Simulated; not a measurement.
This script drives the Python package of the program (0.2.0).

The script, `md.py`:
```python
# -*- coding: utf-8 -*-
'''Molecular dynamics of one CH5AlSSi molecule.'''

import warnings

import dft as az
import numpy as np

warnings.simplefilter('ignore', az.DeckWarning)

geometry_ang = [
    ('C', (-0.7376, 0.835, -0.6898)),
    ('Al', (1.0637, 0.0948, -0.7213)),
    ('Si', (0.1262, -0.9611, 1.1032)),
    ('S', (-1.5703, 0.1301, 0.7253)),
    ('H', (-1.3176, 0.6208, -1.6587)),
    ('H', (-0.738, 1.9966, -0.5741)),
    ('H', (2.4494, 0.1808, -1.5571)),
    ('H', (0.8204, -0.549, 2.3819)),
    ('H', (-0.0077, -2.3942, 0.9736)),
]
geometry = az.Crystal.molecule()
for symbol, xyz in geometry_ang:
    geometry = geometry.atom(symbol, xyz)

setup = geometry.calculation()
setup = setup.basis(gaussian='6-31G')
setup = setup.functional('HF')
setup = setup.md('nvt_nose_hoover', timestep=0.5, steps=40, temperature=300, initial_velocities='maxwell_boltzmann', seed=46, thermostat_time=50)
frames = []
setup.session().plan().execute(on_event=lambda e: frames.append(e['data']) if e['event'] == 'md_step' else None)
print('t (fs)   E_pot (eV)      E_kin (eV)   T (K)   d(0-1) (A)')
for f in frames[::1]:
    xyz = np.array(f['positions_ang'])
    print(f'{f["time_fs"]:6.2f} {f["lagrangian_ev"]:14.5f} {f["e_kin_ev"]:10.5f} {f["temperature_k"]:8.1f} {np.linalg.norm(xyz[0] - xyz[1]):9.4f}')
kept = np.array([f['conserved_ev'] for f in frames])
print(f'conserved energy moves by at most {1000 * np.ptp(kept):.3f} meV')
symbols = [site.symbol for site in geometry.cartesian_sites]
with open('last_frame.xyz', 'w') as handle:
    handle.write(f'{len(symbols)}\nt = {frames[-1]["time_fs"]} fs\n')
    handle.writelines('{:2s} {:10.5f} {:10.5f} {:10.5f}\n'.format(s, *xyz) for s, xyz in zip(symbols, frames[-1]['positions_ang']))
```

It is started by `python md.py`. Estimate its wall time and peak memory on 1 thread of Arm Neoverse V1, with other jobs on the host.

It took about 61 s, with a peak of 0.19 GiB, for 1 run of the engine.

```console
$ python md.py
t (fs)   E_pot (eV)      E_kin (eV)   T (K)   d(0-1) (A)
  0.00   -26366.46108    0.27145    300.0    1.9477
  0.50   -26366.48815    0.29834    329.7    1.9505
  1.00   -26366.53839    0.34806    384.7    1.9540
  1.50   -26366.60394    0.41284    456.3    1.9580
  2.00   -26366.67362    0.48167    532.3    1.9625
  2.50   -26366.73596    0.54325    600.4    1.9674
  3.00   -26366.78301    0.58984    651.9    1.9726
  3.50   -26366.81344    0.62010    685.3    1.9779
  4.00   -26366.83303    0.63967    707.0    1.9834
  4.50   -26366.85258    0.65910    728.4    1.9887
  5.00   -26366.88451    0.69058    763.2    1.9938
  5.50   -26366.93870    0.74354    821.8    1.9987
  6.00   -26367.01681    0.81925    905.4    2.0032
  6.50   -26367.10831    0.90722   1002.7    2.0076
  7.00   -26367.19382    0.98864   1092.6    2.0117
  7.50   -26367.25531    1.04598   1156.0    2.0157
  8.00   -26367.28505    1.07160   1184.3    2.0197
  8.50   -26367.28735    1.06957   1182.1    2.0238
  9.00   -26367.27435    1.05176   1162.4    2.0280
  9.50   -26367.26021    1.03212   1140.7    2.0324
 10.00   -26367.25655    1.02213   1129.6    2.0370
 10.50   -26367.26997    1.02827   1136.4    2.0418
 11.00   -26367.30113    1.05110   1161.7    2.0469
 11.50   -26367.34503    1.08554   1199.7    2.0521
 12.00   -26367.39227    1.12219   1240.2    2.0575
 12.50   -26367.43129    1.14967   1270.6    2.0629
 13.00   -26367.45153    1.15770   1279.5    2.0682
 13.50   -26367.44663    1.14031   1260.3    2.0734
 14.00   -26367.41672    1.09797   1213.5    2.0783
 14.50   -26367.36887    1.03801   1147.2    2.0828
 15.00   -26367.31581    0.97328   1075.7    2.0867
 15.50   -26367.27287    0.91881   1015.5    2.0900
 16.00   -26367.25215    0.88609    979.3    2.0926
 16.50   -26367.25533    0.87637    968.6    2.0946
 17.00   -26367.27109    0.87851    970.9    2.0961
 17.50   -26367.28130    0.87507    967.1    2.0971
 18.00   -26367.27162    0.85235    942.0    2.0978
 18.50   -26367.23833    0.80694    891.8    2.0984
 19.00   -26367.18794    0.74541    823.8    2.0989
 19.50   -26367.13247    0.67964    751.1    2.0996
 20.00   -26367.08423    0.62178    687.2    2.1004
conserved energy moves by at most 3.902 meV
```

File `last_frame.xyz` afterwards:
```text
9
t = 20.0 fs
C    -0.77702    1.07733   -0.94179
Al    1.06852    0.09310   -0.74992
Si    0.28980   -1.11779    1.23874
S    -1.68603    0.17769    0.72228
H    -1.43974    0.83892   -1.84192
H    -0.90435    2.20093   -0.72011
H     2.41755    0.36083   -1.68757
H     0.61738   -0.94982    2.65528
H    -0.02093   -2.58585    1.24824
```

Total energies depend on the basis set; only differences at equal settings carry meaning. The trajectory is only some femtoseconds long, so its temperature is not equilibrated; where the script doesn't relax first, it starts from a rough generated geometry. The temperature counts the internal degrees of freedom alone.

(A comment or docstring line of the script was reworded after the run, the code is as it ran; lines on the test bed's own set-up are left out of the output.)
